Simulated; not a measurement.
# NbN: the cost of one run

Program: an electronic-structure code. Level of theory: DFT PBE, scalar-relativistic, plane waves, PAW. These are calculated values, not measurements.

3 further runs of the same task are left out: 2 that didn't finish, 1 set aside as unsound or not needed.

## Step 1: The starting structure

Symmetry: P6_3/mmc, No. 194, hexagonal system. The conventional cell has a = 2.967 Å, b = 2.967 Å, c = 5.538 Å, α = 90.00°, β = 90.00°, γ = 120.00°. Nb (site symmetry -6m2) has 6 N at 2.20 Å as nearest neighbours. Around N (site symmetry -3m) lie 6 Nb at 2.20 Å.

Coordinates:

```xyz
4
Lattice="2.9670 0.0000 0.0000 -1.4835 2.5695 0.0000 0.0000 0.0000 5.5380" Properties=species:S:1:pos:R:3 pbc="T T T"
Nb    0.0000    1.7130    1.3845
Nb    1.4835    0.8565    4.1535
N     0.0000    0.0000    0.0000
N     0.0000    0.0000    2.7690
```

The structure comes from the Crystallography Open Database.

## Step 2: A change within the space group

Against the listed cell: strain xx, yy, zz, yz, xz, xy = -3.4, -3.4, -1.9, +0.0, +0.0, +0.0 %.

Input file input.yaml:

```yaml
crystal:
  lattice:
    - [2.8651439884, 0.0, 0.0]
    - [-1.4325719943, 2.4812874795, 0.0]
    - [0.0, 0.0, 5.43095046]
  atoms:
    - { symbol: Nb, position: [0.3333333333, 0.6666666667, 0.25] }
    - { symbol: Nb, position: [0.6666666667, 0.3333333333, 0.75] }
    - { symbol: "N", position: [0.0, 0.0, 0.0] }
    - { symbol: "N", position: [0.0, 0.0, 0.5] }
basis:
  ecutwfc: 420
kpoints:
  mp_grid: { grid: [18, 18, 8] }
hamiltonian:
  xc: pbe
scf:
  occupations: { method: gaussian, width: 0.1 }
output:
  forces: true
  stress: true
  eigenvalues: true
```

Launch:

```console
> dft run input.yaml --threads 1 --pin off --max-ram 1331MiB --backend cpu --events-out ev --progress --plain --runs-dir out
```

Q: Estimate wall time and peak memory on 1 thread of an x86-64 CPU, shared host.

About 10 s, with a peak of 0.43 GiB.
